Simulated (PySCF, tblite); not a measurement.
# C₆H₁₀FN: dynamics, then NMR shifts on frames

Aim: move C₆H₁₀FN (`[H]/N=C1\CC[C@](C)(F)C1`) away from its starting geometry and see how NMR shifts follow the geometry.

The runs use tblite 0.8.0 and PySCF 2.14.0, with density-fitted response routines of our own; the level of theory stands in each step. All values are computed, except where a source is named. Atoms count from 0, in the outputs and in this text.

**1. Starting geometry**

18 atoms, charge 0, multiplicity 1; geometry from: GFN2-xTB.

Bonds of the start (Å): C0–C1 1.52, C1–F2 1.40, C1–C3 1.53, C3–C4 1.53, C4–C5 1.51, C5–N6 1.25, C5–C7 1.51, C7–C1 1.53, C0–H8 1.09, C0–H9 1.09, C0–H10 1.09, C3–H11 1.09, C3–H12 1.09, C4–H13 1.09, C4–H14 1.09, N6–H15 1.02, C7–H16 1.09, C7–H17 1.09.

**2. Dynamics with GFN2-xTB**

What the job is given:

```
{"job": {"kind": "md", "xc": "GFN2-xTB", "basis": "xTB", "temperature": 200, "steps": 2000, "every": 50, "frames": 5}, "charge": 0, "multiplicity": 1}
C     -2.152594     0.621983     0.185362
C     -0.722705     0.455789    -0.302634
F     -0.586966     1.237608    -1.453505
C     -0.344536    -0.983870    -0.672504
C      1.180314    -1.010563    -0.597092
C      1.530690    -0.001376     0.472752
N      2.596868     0.141057     1.116927
C      0.347328     0.900854     0.698270
H     -2.343021     1.665512     0.424983
H     -2.845580     0.313315    -0.594255
H     -2.319336     0.016182     1.071118
H     -0.776625    -1.666330     0.059752
H     -0.723589    -1.241599    -1.660510
H      1.583772    -2.000006    -0.380111
H      1.612887    -0.663166    -1.539134
H      3.334988    -0.522253     0.892041
H      0.624965     1.943305     0.542608
H     -0.005619     0.799875     1.724277
```

With the program's defaults for keys left out, this is: GFN2-xTB Langevin dynamics, gas phase.

Command:

```
OMP_NUM_THREADS=1 python probes_run.py task.json out
```

One launch serves the whole session: the jobs run in the order shown.

Output:

```text
t/fs     T/K      E/eV
    0.0   169.6   -696.60302
   25.0   125.7   -696.32795
   50.0   124.3   -696.26908
   75.0   106.8   -696.35422
  100.0   167.3   -696.36953
  125.0   169.2   -696.30603
  150.0   165.1   -696.26444
  175.0   142.1   -696.22639
  200.0   192.1   -696.23156
  225.0   212.6   -696.20812
  250.0   174.4   -696.10436
  275.0   240.1   -696.14852
  300.0   207.7   -695.98630
  325.0   235.8   -696.31087
  350.0   153.5   -696.23857
  375.0   150.9   -696.25744
  400.0   193.7   -696.26018
  425.0   146.6   -696.29111
  450.0   141.0   -696.24049
  475.0   233.9   -696.24291
  500.0   174.4   -696.24145
  525.0   149.6   -696.14705
  550.0   159.9   -696.25068
  575.0   173.8   -696.28292
  600.0   164.9   -696.18610
  625.0   171.6   -696.20257
  650.0   216.9   -696.11493
  675.0   228.3   -696.04403
  700.0   196.4   -696.10934
  725.0   197.3   -696.18919
  750.0   167.5   -696.19461
  775.0   136.5   -696.21258
  800.0   162.7   -696.29415
  825.0   142.2   -696.22844
  850.0   190.1   -696.22081
  875.0   197.6   -696.21263
  900.0   111.7   -696.04896
  925.0   181.5   -696.23609
  950.0   166.0   -696.14948
  975.0   201.4   -696.23280
 1000.0   119.9   -696.19434
```

Distance from the start (root mean square after alignment): 0 fs 0.00 Å, 200 fs 0.09 Å, 400 fs 0.16 Å, 600 fs 0.25 Å, 800 fs 0.20 Å, 1000 fs 0.19 Å.

Positions (Å) and forces (eV/Å) at 1000 fs:

```xyz
18

C    -2.006   -0.480    0.238    0.467   -1.127   -1.028
C    -0.545   -0.158   -0.152   -0.957   -0.518    0.343
F    -0.522    1.052   -0.867    0.113   -0.428    0.511
C     0.041   -1.261   -1.062    0.965    1.731   -0.130
C     1.573   -1.141   -0.860   -0.568    0.869    0.225
C     1.654   -0.678    0.612    1.177   -0.729   -0.368
N     2.677   -0.820    1.334    0.471   -0.469   -0.350
C     0.345   -0.091    1.104    0.712   -0.608   -1.372
H    -2.555    0.379    0.548   -0.201    0.552    0.220
H    -2.512   -0.949   -0.633    0.149    0.459    0.484
H    -1.976   -1.233    1.028   -0.165    0.220   -0.059
H    -0.317   -2.191   -0.744   -0.426   -1.393    0.421
H    -0.316   -1.038   -2.059    0.195   -0.187   -0.396
H     2.195   -2.035   -1.111   -0.681    0.701    0.334
H     1.954   -0.257   -1.431   -0.224   -0.732    0.161
H     3.483   -1.333    0.875   -1.085    0.805    0.536
H     0.441    0.947    1.368    0.135    0.164    0.634
H     0.004   -0.770    1.900   -0.078    0.691   -0.164
```

**3. NMR shieldings: 250 fs, PBE0/pcSseg-1**

What the job is given:

```
{"job": {"kind": "nmr", "xc": "PBE0", "basis": "pcSseg-1", "pop": false}, "charge": 0, "multiplicity": 1}
C     -2.042700     0.041900     0.726200
C     -0.816600     0.154700    -0.066200
F     -1.058300     1.010800    -1.192600
C     -0.438800    -1.216600    -0.568400
C      1.095200    -1.156300    -0.908000
C      1.515300    -0.055100     0.082800
N      2.680800     0.182900     0.463800
C      0.359000     0.612600     0.704600
H     -2.353600     1.043500     0.950200
H     -2.883400    -0.508100     0.290200
H     -1.853800    -0.475800     1.675300
H     -0.545300    -2.014600     0.181600
H     -1.114000    -1.453200    -1.389300
H      1.628000    -2.078200    -0.711600
H      1.325300    -0.886800    -1.963600
H      3.459700    -0.216200    -0.030600
H      0.535700     1.683700     0.660300
H      0.315900     0.320200     1.788200
```

Method: GIAO PBE0/pcSseg-1 NMR shielding, non-relativistic, gas phase.

Output:

```text
coarse grid: 14864 points
cycle   1  E = -388.6030585221  dE =  1.139e+00  |g| = 6.610e-01  |ddm| = 3.745e+00
cycle   2  E = -388.5230784252  dE =  7.998e-02  |g| = 9.612e-01  |ddm| = 1.672e+00
cycle   3  E = -388.6895379969  dE = -1.665e-01  |g| = 1.524e-01  |ddm| = 1.049e+00
cycle   4  E = -388.6945952398  dE = -5.057e-03  |g| = 4.638e-02  |ddm| = 1.645e-01
cycle   5  E = -388.6950321864  dE = -4.369e-04  |g| = 1.617e-02  |ddm| = 5.778e-02
cycle   6  E = -388.6950743903  dE = -4.220e-05  |g| = 3.843e-03  |ddm| = 1.493e-02
cycle   7  E = -388.6950771531  dE = -2.763e-06  |g| = 6.338e-04  |ddm| = 3.561e-03
final grid: 143568 points
cycle   8  E = -388.7469623271  dE = -5.050e-05  |g| = 9.381e-03  |ddm| = 3.902e-02
cycle   9  E = -388.7469492221  dE =  1.311e-05  |g| = 1.268e-02  |ddm| = 1.967e-02
cycle  10  E = -388.7469829381  dE = -3.372e-05  |g| = 1.516e-03  |ddm| = 1.081e-02
cycle  11  E = -388.7469833085  dE = -3.704e-07  |g| = 2.745e-04  |ddm| = 1.391e-03
cycle  12  E = -388.7469833173  dE = -8.818e-09  |g| = 1.482e-04  |ddm| = 3.335e-04
cycle  13  E = -388.7469833219  dE = -4.581e-09  |g| = 2.918e-05  |ddm| = 1.507e-04
cycle  14  E = -388.7469833221  dE = -1.662e-10  |g| = 8.484e-06  |ddm| = 3.696e-05
converged SCF energy = -388.7469833221

GIAO shielding tensors (ppm)
atom      isotropic    diamagn.    paramagn.     s11        s22        s33       span
  0 C      159.214     246.625     -87.412    133.528    156.879    187.233     53.705
  1 C       86.525     241.177    -154.652     55.656     64.629    139.289     83.633
  2 F      336.671     476.772    -140.101    256.098    358.150    395.765    139.666
  3 C      141.568     249.780    -108.212    112.883    136.547    175.275     62.392
  4 C      145.662     251.127    -105.465    120.082    143.200    173.705     53.623
  5 C       -4.237     251.016    -255.254   -104.062      5.470     85.880    189.942
  6 N      -90.103     316.705    -406.808   -432.054    -65.103    226.847    658.901
  7 C      136.066     247.856    -111.790    120.967    126.930    160.301     39.335
  8 H       30.108      29.006       1.102     26.113     27.938     36.273     10.160
  9 H       29.817      28.562       1.256     26.146     27.702     35.604      9.458
 10 H       30.585      29.739       0.846     26.640     28.737     36.376      9.736
 11 H       29.373      31.387      -2.015     24.441     29.737     33.939      9.498
 12 H       29.299      30.655      -1.356     25.743     28.277     33.876      8.133
 13 H       29.766      31.149      -1.382     26.257     28.373     34.669      8.412
 14 H       28.473      29.693      -1.221     25.213     26.827     33.379      8.166
 15 H       20.361      31.435     -11.074     10.129     25.066     25.889     15.760
 16 H       28.544      30.034      -1.490     25.421     27.560     32.651      7.230
 17 H       28.377      30.094      -1.717     24.351     27.968     32.813      8.462
```

Run time: 32 s. Hardware: 1 thread of Arm Neoverse V1, shared host; peak memory 0.84 GiB.

Shifts follow as δ = σ(reference) − σ, with reference shieldings (ppm) from runs at the same level and on the same kind of geometry: 1H TMS 31.72, 13C TMS 186.9, 19F CFCl3 170.9, 15N NH3 267.7. The references are single molecules in the gas phase, so shifts against H2O, NH3, PH3, H3PO4 or CFCl3 are not on the usual liquid scales and can be off by tens of ppm. Each atom is listed at this fixed geometry, with no averaging over motion; a spectrum would average atoms that exchange fast.

```csv
atoms,environment,σ (ppm),δ (ppm)
C5,"carbon bonded to 2 C, N",-4.2,191.2
C1,"carbon bonded to 3 C, F",86.5,100.4
C7,"carbon bonded to 2 C, 2 H",136.1,50.9
C3,"carbon bonded to 2 C, 2 H",141.6,45.4
C4,"carbon bonded to 2 C, 2 H",145.7,41.3
C0,"carbon bonded to C, 3 H",159.2,27.7
H15,hydrogen on a nitrogen bonded to C,20.36,11.36
H17,hydrogen on a carbon bonded to 2 C,28.38,3.34
H14,hydrogen on a carbon bonded to 2 C,28.47,3.24
H16,hydrogen on a carbon bonded to 2 C,28.54,3.17
H12,hydrogen on a carbon bonded to 2 C,29.30,2.42
H11,hydrogen on a carbon bonded to 2 C,29.37,2.34
H13,hydrogen on a carbon bonded to 2 C,29.77,1.95
H9,hydrogen on a carbon bonded to C,29.82,1.90
H8,hydrogen on a carbon bonded to C,30.11,1.61
H10,hydrogen on a carbon bonded to C,30.58,1.13
F2,fluorine bonded to C,336.7,-165.7
N6,"nitrogen bonded to C, H",-90.1,357.8
```

Ring of atoms C1, C3, C4, C5, C7: NICS(0) 1.1, NICS(1) -2.1, NICS(1)zz -1.9 ppm (means of both faces).

Orbitals, density, ELF and potential are computed afterwards from the orbital file.

Frontier orbitals at PBE0/pcSseg-1, with the share of their density that lies nearest to each atom:

```csv
orbital,energy (eV),lies on
HOMO,-6.93,N6 61 %; C4 9 %; H15 9 %
LUMO,-0.20,C5 34 %; N6 25 %; H17 9 %
```

ELF in a plane through or near 9 of the atoms.

Ten even steps from '0' (0.00) to '9' (1.00):
```
0000000000000000000000000000
0000000000000000000000000000
0000000000000000000000000000
0000000231000000000000000000
0000003786101320000000000000
0000004898203762000452000000
0000025888314563005998200000
0000688727567425117999400000
0001999868329588666997200000
0000899524245272683263000000
0000021006983174684898400000
0000000015227689537999810000
0000000146229525302999800000
0000000136557689710488200000
0000000012322499930000000000
0000000000000299930000000000
0000000000000046300000000000
0000000000000000000000000000
0000000000000000000000000000
0000000000000000000000000000
```
The map spans 11.9 Å across and 9.3 Å up, centred on the molecule. Atoms in the plane (x, y in Å): C0 (2.2, 0.2), C3 (0.2, -1.2), C4 (-1.4, -1.0), C5 (-1.4, 0.6), N6 (-2.5, 1.2), C7 (-0.1, 1.2), H8 (2.6, 1.0), H9 (2.8, -0.7), H15 (-3.4, 0.8).

On the surface of density 0.002 e/bohr³ the electrostatic potential runs from -1.90 V near N6 to 1.17 V near H15.

**4. Nuclear shieldings: 425 fs, PBE0/pcSseg-1**

What the job is given:

```
{"job": {"kind": "nmr", "xc": "PBE0", "basis": "pcSseg-1", "pop": false}, "charge": 0, "multiplicity": 1}
C     -1.902700    -0.375400     0.762900
C     -0.524700    -0.185100     0.014600
F     -0.698200     0.860700    -0.950000
C     -0.003000    -1.444600    -0.712200
C      1.484100    -1.219500    -0.834200
C      1.827900    -0.246600     0.291600
N      2.958800     0.130100     0.625900
C      0.595200     0.212500     0.971100
H     -2.102300     0.554500     1.290400
H     -2.673000    -0.614500    -0.004800
H     -1.776100    -1.174100     1.472900
H     -0.211700    -2.321300    -0.095500
H     -0.351800    -1.673400    -1.735300
H      2.053900    -2.154800    -0.689300
H      1.832000    -0.749700    -1.750600
H      3.753800    -0.285300     0.147600
H      0.589800     1.271300     1.194400
H      0.415800    -0.353800     1.936900
```

Level: GIAO PBE0/pcSseg-1 NMR shielding, non-relativistic, gas phase.

Output:

```text
coarse grid: 14864 points
cycle   1  E = -388.6042372108  dE =  9.895e-01  |g| = 6.751e-01  |ddm| = 3.722e+00
cycle   2  E = -388.5145850097  dE =  8.965e-02  |g| = 1.004e+00  |ddm| = 1.672e+00
cycle   3  E = -388.6951212632  dE = -1.805e-01  |g| = 1.406e-01  |ddm| = 1.036e+00
cycle   4  E = -388.6994015509  dE = -4.280e-03  |g| = 4.597e-02  |ddm| = 1.532e-01
cycle   5  E = -388.6998302896  dE = -4.287e-04  |g| = 1.679e-02  |ddm| = 5.665e-02
cycle   6  E = -388.6998798427  dE = -4.955e-05  |g| = 3.660e-03  |ddm| = 1.519e-02
cycle   7  E = -388.6998823346  dE = -2.492e-06  |g| = 4.906e-04  |ddm| = 3.127e-03
final grid: 143568 points
cycle   8  E = -388.7530817852  dE = -5.031e-05  |g| = 8.994e-03  |ddm| = 3.575e-02
cycle   9  E = -388.7530716343  dE =  1.015e-05  |g| = 1.178e-02  |ddm| = 1.888e-02
cycle  10  E = -388.7531008846  dE = -2.925e-05  |g| = 1.528e-03  |ddm| = 1.008e-02
cycle  11  E = -388.7531012648  dE = -3.803e-07  |g| = 2.739e-04  |ddm| = 1.381e-03
cycle  12  E = -388.7531012738  dE = -8.928e-09  |g| = 1.616e-04  |ddm| = 3.498e-04
cycle  13  E = -388.7531012791  dE = -5.366e-09  |g| = 2.876e-05  |ddm| = 1.599e-04
cycle  14  E = -388.7531012793  dE = -1.706e-10  |g| = 7.063e-06  |ddm| = 3.436e-05
converged SCF energy = -388.7531012793

GIAO shielding tensors (ppm)
atom      isotropic    diamagn.    paramagn.     s11        s22        s33       span
  0 C      152.494     248.117     -95.623    127.878    148.999    180.605     52.728
  1 C       72.599     241.247    -168.649     50.404     54.258    113.133     62.729
  2 F      340.232     478.052    -137.820    277.762    356.786    386.148    108.387
  3 C      149.460     247.884     -98.423    131.200    140.082    177.099     45.899
  4 C      145.846     251.993    -106.147    116.090    146.631    174.816     58.727
  5 C        0.821     251.291    -250.471    -97.488      8.564     91.386    188.875
  6 N      -75.763     315.326    -391.089   -389.231    -64.920    226.864    616.095
  7 C      135.056     249.091    -114.035    121.264    127.372    156.531     35.267
  8 H       29.552      29.622      -0.070     25.869     28.071     34.716      8.847
  9 H       29.096      28.431       0.665     25.480     27.211     34.597      9.117
 10 H       30.918      30.663       0.255     27.689     29.049     36.015      8.326
 11 H       30.066      31.185      -1.119     25.323     29.552     35.324     10.001
 12 H       28.799      29.517      -0.718     24.607     27.778     34.012      9.406
 13 H       29.138      29.869      -0.731     25.241     28.065     34.109      8.867
 14 H       29.162      31.031      -1.869     25.772     27.982     33.733      7.961
 15 H       21.002      30.365      -9.362     12.384     24.620     26.003     13.619
 16 H       28.853      30.939      -2.086     26.040     27.850     32.669      6.629
 17 H       28.478      30.174      -1.696     24.614     28.112     32.707      8.093
```

Wall time 24 s (1 thread of Arm Neoverse V1, shared host); peak memory 0.9 GiB.

In short: δ C5 186.1, C1 114.3, C7 51.9, C4 41.1, H15 10.71, H17 3.24 ppm.

**5. Shielding tensors: 625 fs, PBE0/pcSseg-1**

What the job is given:

```
{"job": {"kind": "nmr", "xc": "PBE0", "basis": "pcSseg-1", "pop": false}, "charge": 0, "multiplicity": 1}
C     -2.052800    -0.466200     0.591000
C     -0.591000    -0.234000     0.036000
F     -0.589800     0.875100    -0.853200
C     -0.048600    -1.424100    -0.729300
C      1.441800    -1.053800    -0.793300
C      1.692700    -0.271700     0.448500
N      2.814800     0.157600     0.869400
C      0.397600     0.013900     1.179200
H     -2.397600     0.393900     1.187200
H     -2.772800    -0.531200    -0.196000
H     -2.154500    -1.364300     1.178900
H     -0.128700    -2.378300    -0.184700
H     -0.520300    -1.493600    -1.762100
H      2.068900    -1.930600    -0.857500
H      1.587000    -0.488500    -1.694000
H      3.620200    -0.012300     0.271600
H      0.384000     1.035900     1.540000
H      0.178600    -0.705700     2.046200
```

Method: GIAO PBE0/pcSseg-1 NMR shielding, non-relativistic, gas phase.

Output:

```text
coarse grid: 14864 points
cycle   1  E = -388.6052762603  dE =  9.516e-01  |g| = 6.613e-01  |ddm| = 3.729e+00
cycle   2  E = -388.5125151274  dE =  9.276e-02  |g| = 9.923e-01  |ddm| = 1.575e+00
cycle   3  E = -388.6916834260  dE = -1.792e-01  |g| = 1.597e-01  |ddm| = 1.006e+00
cycle   4  E = -388.6972745102  dE = -5.591e-03  |g| = 4.976e-02  |ddm| = 1.678e-01
cycle   5  E = -388.6977609687  dE = -4.865e-04  |g| = 1.846e-02  |ddm| = 5.952e-02
cycle   6  E = -388.6978196223  dE = -5.865e-05  |g| = 3.574e-03  |ddm| = 1.576e-02
cycle   7  E = -388.6978220495  dE = -2.427e-06  |g| = 4.976e-04  |ddm| = 2.994e-03
final grid: 143568 points
cycle   8  E = -388.7518757060  dE = -5.210e-05  |g| = 8.957e-03  |ddm| = 3.590e-02
cycle   9  E = -388.7518650081  dE =  1.070e-05  |g| = 1.190e-02  |ddm| = 1.819e-02
cycle  10  E = -388.7518945325  dE = -2.952e-05  |g| = 1.479e-03  |ddm| = 9.845e-03
cycle  11  E = -388.7518948832  dE = -3.507e-07  |g| = 3.148e-04  |ddm| = 1.328e-03
cycle  12  E = -388.7518948954  dE = -1.216e-08  |g| = 1.790e-04  |ddm| = 3.778e-04
cycle  13  E = -388.7518949021  dE = -6.760e-09  |g| = 2.768e-05  |ddm| = 1.699e-04
cycle  14  E = -388.7518949023  dE = -1.531e-10  |g| = 7.784e-06  |ddm| = 3.501e-05
converged SCF energy = -388.7518949023

GIAO shielding tensors (ppm)
atom      isotropic    diamagn.    paramagn.     s11        s22        s33       span
  0 C      158.598     244.295     -85.697    133.666    151.437    190.691     57.025
  1 C       78.896     240.817    -161.922     54.443     60.968    121.276     66.833
  2 F      346.718     478.037    -131.319    289.058    354.008    397.087    108.029
  3 C      142.993     250.465    -107.473    126.544    134.590    167.844     41.300
  4 C      152.535     251.898     -99.364    125.879    151.621    180.104     54.224
  5 C       -6.838     250.681    -257.519   -116.037      0.942     94.580    210.617
  6 N     -100.017     315.919    -415.936   -438.485    -86.528    224.962    663.447
  7 C      131.267     249.071    -117.804    117.234    123.973    152.593     35.359
  8 H       29.599      28.647       0.952     25.677     27.595     35.525      9.848
  9 H       30.512      29.324       1.188     26.862     28.314     36.360      9.498
 10 H       30.885      29.615       1.270     27.347     28.405     36.901      9.554
 11 H       29.435      31.074      -1.639     25.151     28.737     34.417      9.267
 12 H       28.416      29.644      -1.228     24.862     26.920     33.466      8.604
 13 H       29.806      30.258      -0.451     25.550     28.669     35.199      9.649
 14 H       29.230      31.446      -2.216     25.212     28.192     34.284      9.072
 15 H       20.288      30.666     -10.378     10.216     24.553     26.097     15.881
 16 H       28.727      30.805      -2.078     25.935     27.591     32.655      6.720
 17 H       27.892      29.372      -1.480     24.587     26.757     32.332      7.745
```

Wall time 24 s (1 thread of Arm Neoverse V1, shared host); peak memory 0.9 GiB.

This run: δ C5 193.8, C1 108.0, C7 55.7, C3 43.9, H15 11.43, H17 3.83 ppm.

(Part 1 of 2 ends here.)
